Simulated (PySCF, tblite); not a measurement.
# C4H4BrNO2: geometry, infrared bands and NMR shifts

Wanted: the infrared bands and NMR shifts of C4H4BrNO2 (`N#C[C@@H](CBr)OC=O`), by calculation.

Computed with tblite 0.8.0 and PySCF 2.14.0, with density-fitted response routines of our own, on a single molecule in the gas phase. Atoms are numbered from 0 throughout.

**1. The starting structure**

12 atoms, charge 0, multiplicity 1; geometry from: force field or distance geometry start.

Bonds of the start (Å): N0–C1 1.15, C1–C2 1.48, C2–C3 1.53, C3–Br4 1.97, C2–O5 1.44, O5–C6 1.36, C6–O7 1.23, C2–H8 1.09, C3–H9 1.10, C3–H10 1.09, C6–H11 1.09.

**2. Optimising the geometry with GFN2-xTB**

What the job is given:

```
{"job": {"kind": "relax", "xc": "GFN2-xTB", "basis": "xTB"}, "charge": 0, "multiplicity": 1}
N     -0.651700     2.625900     0.732400
C     -0.445000     1.509600     0.530500
C     -0.188300     0.069900     0.275900
C     -1.495100    -0.548500    -0.234100
Br    -1.336800    -2.508000    -0.248400
O      0.793600    -0.077300    -0.767600
C      2.080400    -0.019500    -0.332700
O      2.443700     0.132500     0.830900
H      0.129600    -0.435600     1.192900
H     -2.349200    -0.341900     0.432800
H     -1.737400    -0.265900    -1.254400
H      2.757500    -0.141900    -1.184300
```

Launch:

```sh
$ OMP_NUM_THREADS=1 python probes_run.py task.json out
```

The driver reads the jobs from task.json and runs them one after another.

Output:

```text
step      E/eV     max force
  0    -698.82525    3.016
  1    -698.83869    3.913
  2    -698.92635    2.187
  3    -698.91244    2.216
  4    -698.95412    0.225
  5    -698.95704    0.181
  6    -698.96208    0.165
  7    -698.96331    0.115
  8    -698.96443    0.069
  9    -698.96486    0.070
 10    -698.96519    0.048
 11    -698.96545    0.040
 12    -698.96570    0.039
 13    -698.96591    0.044
 14    -698.96611    0.038
 15    -698.96630    0.039
 16    -698.96648    0.033
 17    -698.96661    0.027
 18    -698.96671    0.029
 19    -698.96682    0.031
 20    -698.96698    0.038
 21    -698.96720    0.042
 22    -698.96743    0.042
 23    -698.96763    0.035
 24    -698.96779    0.032
 25    -698.96795    0.034
 26    -698.96811    0.036
 27    -698.96827    0.033
 28    -698.96841    0.036
 29    -698.96856    0.034
 30    -698.96871    0.033
 31    -698.96886    0.035
 32    -698.96902    0.036
 33    -698.96921    0.040
 34    -698.96945    0.042
 35    -698.96979    0.065
 36    -698.97026    0.084
 37    -698.97081    0.089
 38    -698.97133    0.079
 39    -698.97177    0.062
 40    -698.97212    0.050
 41    -698.97236    0.044
 42    -698.97254    0.039
 43    -698.97271    0.038
 44    -698.97291    0.047
 45    -698.97311    0.041
 46    -698.97328    0.049
 47    -698.97341    0.034
 48    -698.97352    0.031
 49    -698.97366    0.030
 50    -698.97375    0.027
 51    -698.97381    0.026
 52    -698.97386    0.023
 53    -698.97394    0.025
 54    -698.97406    0.030
 55    -698.97423    0.030
 56    -698.97438    0.035
 57    -698.97450    0.029
 58    -698.97461    0.040
 59    -698.97470    0.027
 60    -698.97477    0.027
 61    -698.97481    0.014
 62    -698.97483    0.013
 63    -698.97486    0.012
 64    -698.97489    0.014
 65    -698.97492    0.016
 66    -698.97495    0.015
 67    -698.97498    0.017
 68    -698.97503    0.018
 69    -698.97508    0.021
 70    -698.97515    0.031
 71    -698.97522    0.030
 72    -698.97531    0.031
 73    -698.97540    0.020
 74    -698.97548    0.033
 75    -698.97556    0.035
 76    -698.97565    0.035
 77    -698.97580    0.041
 78    -698.97597    0.027
 79    -698.97606    0.023
 80    -698.97610    0.011
 81    -698.97611    0.007
```

Step by step: (not every step is listed) (the energy doesn't fall at every step)

| step | energy from step 0 (eV) | largest force (eV/Å) |
| --- | --- | --- |
| 0 | 0.0000 | 3.0161 |
| 1 | -0.0134 | 3.9133 |
| 2 | -0.1011 | 2.1865 |
| 3 | -0.0872 | 2.2161 |
| 4 | -0.1289 | 0.2247 |
| 5 | -0.1318 | 0.1812 |
| 6 | -0.1368 | 0.1652 |
| 7 | -0.1381 | 0.1153 |
| 8 | -0.1392 | 0.0694 |
| 14 | -0.1409 | 0.0383 |
| 20 | -0.1417 | 0.0378 |
| 26 | -0.1429 | 0.0356 |
| 32 | -0.1438 | 0.0358 |
| 38 | -0.1461 | 0.0788 |
| 44 | -0.1477 | 0.0471 |
| 50 | -0.1485 | 0.0272 |
| 56 | -0.1491 | 0.0350 |
| 62 | -0.1496 | 0.0128 |
| 68 | -0.1498 | 0.0181 |
| 74 | -0.1502 | 0.0331 |
| 76 | -0.1504 | 0.0345 |
| 77 | -0.1506 | 0.0407 |
| 78 | -0.1507 | 0.0272 |
| 79 | -0.1508 | 0.0229 |
| 80 | -0.1508 | 0.0107 |
| 81 | -0.1509 | 0.0073 |

Distances of close pairs at the start and the end, largest changes first:

| bond | before (Å) | after (Å) | change (Å) |
| --- | --- | --- | --- |
| C6–O7 | 1.228 | 1.191 | -0.038 |
| O5–C6 | 1.360 | 1.330 | -0.029 |
| C1–C2 | 1.484 | 1.456 | -0.029 |
| C3–Br4 | 1.966 | 1.948 | -0.018 |
| C3–H9 | 1.103 | 1.089 | -0.014 |
| N0–C1 | 1.153 | 1.141 | -0.012 |
| C2–H8 | 1.094 | 1.103 | +0.009 |
| C2–O5 | 1.440 | 1.432 | -0.008 |

The final coordinates are the input of the step that follows.

**3. Infrared spectrum with GFN2-xTB**

What the job is given:

```
{"job": {"kind": "ir", "xc": "GFN2-xTB", "basis": "xTB"}, "charge": 0, "multiplicity": 1}
N     -0.845879     2.695762     0.649650
C     -0.564757     1.601100     0.493030
C     -0.210168     0.206433     0.274719
C     -1.441427    -0.558894    -0.200041
Br    -1.047467    -2.460746    -0.345345
O      0.810122     0.121375    -0.726563
C      2.041692    -0.167391    -0.315615
O      2.387383    -0.338147     0.811010
H      0.186263    -0.208772     1.216559
H     -2.261403    -0.449534     0.508546
H     -1.742940    -0.216272    -1.189576
H      2.689778    -0.225599    -1.202401
```

Output:

```text
mode    cm-1     km/mol
  1      24.2      1.01
  2      59.2     12.05
  3     107.6      7.91
  4     145.7      4.69
  5     210.3     10.97
  6     245.9     11.19
  7     315.0     14.87
  8     401.9     16.93
  9     490.8     18.48
 10     561.6      9.50
 11     649.4     21.88
 12     736.5     11.54
 13     824.3      2.95
 14     934.6      6.43
 15     956.9     11.25
 16    1021.3     12.48
 17    1057.1      5.59
 18    1128.7    267.36
 19    1152.1      6.15
 20    1199.9      5.30
 21    1248.9      6.48
 22    1261.6     33.18
 23    1329.0     27.28
 24    1408.1      3.23
 25    1799.8    418.87
 26    2412.3    142.98
 27    2865.5     12.85
 28    2870.8     41.74
 29    3003.6      1.76
 30    3008.2      0.60
```

Which atoms move in the most intense modes:

| cm⁻¹ | km/mol | atoms |
| --- | --- | --- |
| 491 | 18.5 | C1 35 %, C3 27 % |
| 649 | 21.9 | C3 64 %, C1 13 % |
| 1129 | 267.4 | O5 51 %, C6 38 % |
| 1262 | 33.2 | H8 35 %, H10 22 %, C2 20 %, H9 12 % |
| 1329 | 27.3 | H11 86 % |
| 1800 | 418.9 | C6 58 %, O7 40 % |
| 2412 | 143.0 | C1 59 %, N0 40 % |
| 2871 | 41.7 | H11 90 % |

**4. Shielding tensors: PBE0/pcSseg-1**

Same as in step 3 but for these lines:

```diff
@@ -1,2 +1,2 @@
-{"job": {"kind": "ir", "xc": "GFN2-xTB", "basis": "xTB"}, "charge": 0, "multiplicity": 1}
+{"job": {"kind": "nmr", "xc": "PBE0", "basis": "pcSseg-1"}, "charge": 0, "multiplicity": 1}
 N     -0.845879     2.695762     0.649650
```

Method: GIAO PBE0/pcSseg-1 NMR shielding, non-relativistic, gas phase.

Output:

```text
coarse grid: 53424 points
cycle   1  E = -2932.9666337302  dE =  1.508e-01  |g| = 1.153e+00  |ddm| = 3.365e+00
cycle   2  E = -2932.4253590668  dE =  5.413e-01  |g| = 1.920e+00  |ddm| = 1.863e+00
cycle   3  E = -2933.1124809290  dE = -6.871e-01  |g| = 4.491e-01  |ddm| = 1.499e+00
cycle   4  E = -2933.1442669371  dE = -3.179e-02  |g| = 1.808e-01  |ddm| = 3.439e-01
cycle   5  E = -2933.1498273902  dE = -5.560e-03  |g| = 3.733e-02  |ddm| = 1.177e-01
cycle   6  E = -2933.1499606777  dE = -1.333e-04  |g| = 2.015e-02  |ddm| = 2.931e-02
cycle   7  E = -2933.1500378010  dE = -7.712e-05  |g| = 4.833e-03  |ddm| = 1.435e-02
cycle   8  E = -2933.1500415761  dE = -3.775e-06  |g| = 8.085e-04  |ddm| = 3.603e-03
final grid: 112808 points
cycle   9  E = -2933.1500903117  dE =  1.014e-07  |g| = 1.195e-03  |ddm| = 2.081e-03
cycle  10  E = -2933.1500896097  dE =  7.020e-07  |g| = 2.247e-03  |ddm| = 2.322e-03
cycle  11  E = -2933.1500905489  dE = -9.392e-07  |g| = 3.817e-04  |ddm| = 1.543e-03
cycle  12  E = -2933.1500905770  dE = -2.811e-08  |g| = 4.810e-05  |ddm| = 2.841e-04
cycle  13  E = -2933.1500905774  dE = -4.306e-10  |g| = 1.600e-05  |ddm| = 3.848e-05
converged SCF energy = -2933.1500905774

GIAO shielding tensors (ppm)
atom      isotropic    diamagn.    paramagn.     s11        s22        s33       span
  0 N      -44.886     339.219    -384.105   -212.425   -202.095    279.863    492.288
  1 C       67.760     260.730    -192.970    -48.698    -44.949    296.928    345.627
  2 C      127.645     245.293    -117.648     98.413    140.205    144.318     45.905
  3 C      141.268     243.685    -102.417    113.698    145.674    164.434     50.736
  4 Br    2284.074    3121.464    -837.390   1763.033   2069.947   3019.243   1256.210
  5 O      114.061     398.790    -284.729    -44.376    183.610    202.948    247.324
  6 C       23.272     245.836    -222.565    -84.272     76.399     77.687    161.958
  7 O     -105.250     400.890    -506.140   -387.723   -232.050    304.025    691.748
  8 H       25.519      29.606      -4.087     24.037     24.187     28.332      4.295
  9 H       27.964      27.716       0.248     21.020     27.834     35.037     14.017
 10 H       27.757      27.893      -0.136     21.575     27.111     34.586     13.011
 11 H       23.552      25.879      -2.326     19.232     23.481     27.943      8.711
```

Run time: 76 s. Hardware: 1 thread of AMD EPYC, shared host; peak memory 0.88 GiB.

Shifts follow as δ = σ(reference) − σ, with reference shieldings (ppm) from runs at the same level and on the same kind of geometry: ¹H TMS 31.72, ¹³C TMS 186.9, ¹⁵N NH3 267.7, ¹⁷O H2O 336.1, ⁷⁹Br HBr 2622. The references are single molecules in the gas phase, so shifts against H2O, NH3, PH3, H3PO4 or CFCl3 are not on the usual liquid scales and can be off by tens of ppm.

| atoms | environment | σ (ppm) | δ (ppm) | δ scaled to CDCl3 |
| --- | --- | --- | --- | --- |
| C6 | ester carbonyl carbon | 23.3 | 163.7 | 157.8 |
| C1 | nitrile carbon | 67.8 | 119.2 | 114.4 |
| C2 | sp3 CH bonded to O, α to a nitrile | 127.6 | 59.3 | 55.9 |
| C3 | sp3 CH2 bonded to Br | 141.3 | 45.7 | 27.8 |
| H11 | hydrogen on an ester carbonyl carbon | 23.55 | 8.16 | 7.80 |
| H8 | hydrogen on an sp3 CH bonded to O, α to a nitrile | 25.52 | 6.20 | 5.95 |
| H10 | hydrogen on an sp3 CH2 bonded to Br | 27.76 | 3.96 | 3.84 |
| H9 | hydrogen on an sp3 CH2 bonded to Br | 27.96 | 3.75 | 3.64 |
| N0 | nitrile nitrogen | -44.9 | 312.6 | – |
| Br4 | bromine bonded to C | 2284 | 338 | – |
| O7 | ester carbonyl oxygen | -105.2 | 441.3 | – |
| O5 | ester alkoxy oxygen | 114.1 | 222.0 | – |

The scaled column applies a straight-line fit of computed shieldings to shifts measured in CDCl3, with any fitted terms for Cl, Br or S neighbours (root-mean-square error 0.16 ppm for H, 1.9 ppm for C).

The run also stored atomic charges by several schemes (e):

| atoms | Mulliken | IAO | Hirshfeld | ESP fit |
| --- | --- | --- | --- | --- |
| N0 | -0.22 | -0.20 | -0.19 | -0.40 |
| C1 | 0.14 | 0.13 | 0.08 | 0.27 |
| C2 | 0.02 | 0.04 | 0.06 | 0.50 |
| C3 | -0.13 | -0.29 | -0.04 | -0.86 |
| Br4 | -0.13 | -0.04 | -0.03 | 0.01 |
| O5 | -0.43 | -0.33 | -0.09 | -0.40 |
| C6 | 0.45 | 0.41 | 0.19 | 0.53 |
| O7 | -0.39 | -0.42 | -0.23 | -0.47 |

Mayer bond orders: N0–C1 3.05, C1–C2 0.97, C2–C3 0.99, C3–Br4 1.03, C2–O5 0.83, O5–C6 1.10, C6–O7 1.97.

The fields below are evaluated on a grid from the run's orbitals.

Frontier orbitals at PBE0/pcSseg-1, with the share of their density that lies nearest to each atom:

| orbital | energy (eV) | lies on |
| --- | --- | --- |
| HOMO | -8.61 | Br4 88 % |
| LUMO | -1.08 | Br4 35 %; C3 21 %; N0 13 % |

ELF in a plane through or near 5 of the atoms.

Ten even steps from '0' (0.00) to '9' (0.94):
```
0000000000000000000000000000
0000000000000000000000000000
0000000000000112333200000000
0000000000013567888741000000
0000000000036886489862000000
0000000000037983638862000000
0000000000004883146410000000
0000000121000125886210000000
0000012555443116353886200000
0000013471667549936998400000
0000002523557324734786200000
0000001453212589610000000000
0000000110001671365100000000
0000000000004773786310000000
0000000000013677277520000000
0000000000002578899720000000
0000000000001479999610000000
0000000000000136765100000000
0000000000000000000000000000
0000000000000000000000000000
```
The map spans 10.7 Å across and 10.7 Å up, centred on the molecule. Atoms in the plane (x, y in Å): N0 (1.0, -2.7), C1 (0.6, -1.6), C2 (0.2, -0.3), C3 (1.4, 0.7), C6 (-2.1, 0.2).

On the surface of density 0.002 e/bohr³ the electrostatic potential runs from -1.38 V near N0 to 1.66 V near H9.

**5. Results**

| quantity | value |
| --- | --- |
| strongest single infrared mode (GFN2-xTB) | 1800 cm⁻¹, 419 km/mol |
| zero-point energy (GFN2-xTB) | 47.8 kcal/mol |
| ¹³C shifts against TMS (PBE0/pcSseg-1) | 163.7, 119.2, 59.3, 45.7 ppm |
| ¹H shifts against TMS (PBE0/pcSseg-1) | 8.16, 6.20, 3.96, 3.75 ppm |
| ¹⁵N shifts against NH3 (PBE0/pcSseg-1) | 312.6 ppm |
| ⁷⁹Br shifts against HBr (PBE0/pcSseg-1) | 338 ppm |
| ¹⁷O shifts against H2O (PBE0/pcSseg-1) | 441.3, 222.0 ppm |
| surface potential, least and greatest | -1.38 V and 1.66 V |

**Reading.** Relaxing lowered the energy by 0.151 eV in 81 steps; the close pair that moved most is C6–O7, from 1.228 to 1.191 Å. All 30 modes are real, so the xTB geometry is a minimum. The strongest single mode, at 1800 cm⁻¹, moves mainly C6 and O7. Unscaled tight-binding wavenumbers are off by several per cent, some by more. Its intensities can rank the bands wrongly. C3 stands next to heavy halogen, whose spin-orbit shielding this run leaves out, so the computed shift lies too far downfield, most of all for carbon beside Br or I. C6 (ester carbonyl carbon) lies farthest downfield among carbon, at 163.7 ppm; it is a carbonyl in resonance with an O or N lone pair, the region of acids, esters and amides. At PBE0/pcSseg-1: The largest span, 1256 ppm, is at Br4, where the paramagnetic term is -837 ppm. By nearest atom (PBE0/pcSseg-1), the HOMO sits on Br4 88 % and the LUMO on Br4 35 %; C3 21 %. Spin-orbit coupling is left out, which matters for shieldings and couplings at and beside the heavy atoms.
